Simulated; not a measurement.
# VCrMo: the cost of one run

Method: DFT PBE, scalar-relativistic, plane waves, PAW.

## 1. The system as given

Symmetry: Fmm2, No. 42, orthorhombic system. The conventional cell has a = 3.018 Å, b = 4.356 Å, c = 12.485 Å, α = 90.00°, β = 90.00°, γ = 90.00°. V (site symmetry mm2) has 2 Cr at 2.46 Å and 4 V at 2.65 Å and 2 Mo at 2.68 Å as nearest neighbours. Cr (site symmetry mm2) is surrounded by 2 V at 2.46 Å and 2 Mo at 2.58 Å and 4 Cr at 2.65 Å. Mo (site symmetry mm2) is surrounded by 2 Cr at 2.58 Å and 4 Mo at 2.65 Å and 2 V at 2.68 Å.

As a file:

```xyz
3
Lattice="1.5090 2.1778 0.0000 1.5090 -2.1778 0.0000 -1.5090 0.0000 -6.2425" Properties=species:S:1:pos:R:3 pbc="T T T"
V     0.0000    0.0000   -4.2525
Cr    1.5090    0.0000   -6.1892
Mo    1.5090    0.0000   -2.0432
```

The structure comes from the Materials Project (structure only).

## 2. Self-consistent density

The input, input.yaml:

```yaml
crystal:
  lattice:
    - [1.508964, 2.1777700921, 0.0]
    - [1.508964, -2.1777700921, 0.0]
    - [-1.508964, 0.0, -6.242468772]
  atoms:
    - { symbol: V, position: [0.340614, 0.340614, 0.681228] }
    - { symbol: Cr, position: [0.9957295, 0.9957295, 0.991459] }
    - { symbol: Mo, position: [0.6636545, 0.6636545, 0.327309] }
basis:
  ecutwfc: 500
  fft_grid_basis: typed
kpoints:
  mp_grid: { grid: [14, 14, 14] }
hamiltonian:
  xc: pbe
  pseudopotentials: { kind: paw }
scf:
  occupations: { method: gaussian, width: 0.05 }
output:
  forces: true
  stress: true
  eigenvalues: true
  bader: true
  write_density: true
  volumetric_format: npy
  elf: true
```

Launch:

```console
> dft run input.yaml --threads 1 --pin off --max-ram 2560MiB --backend cpu --events-out ev --progress --plain --runs-dir out
```

Q: Estimate wall time and peak memory on 1 thread of Arm Neoverse N1, shared host.

About 2.4 min, with a peak of 0.69 GiB.
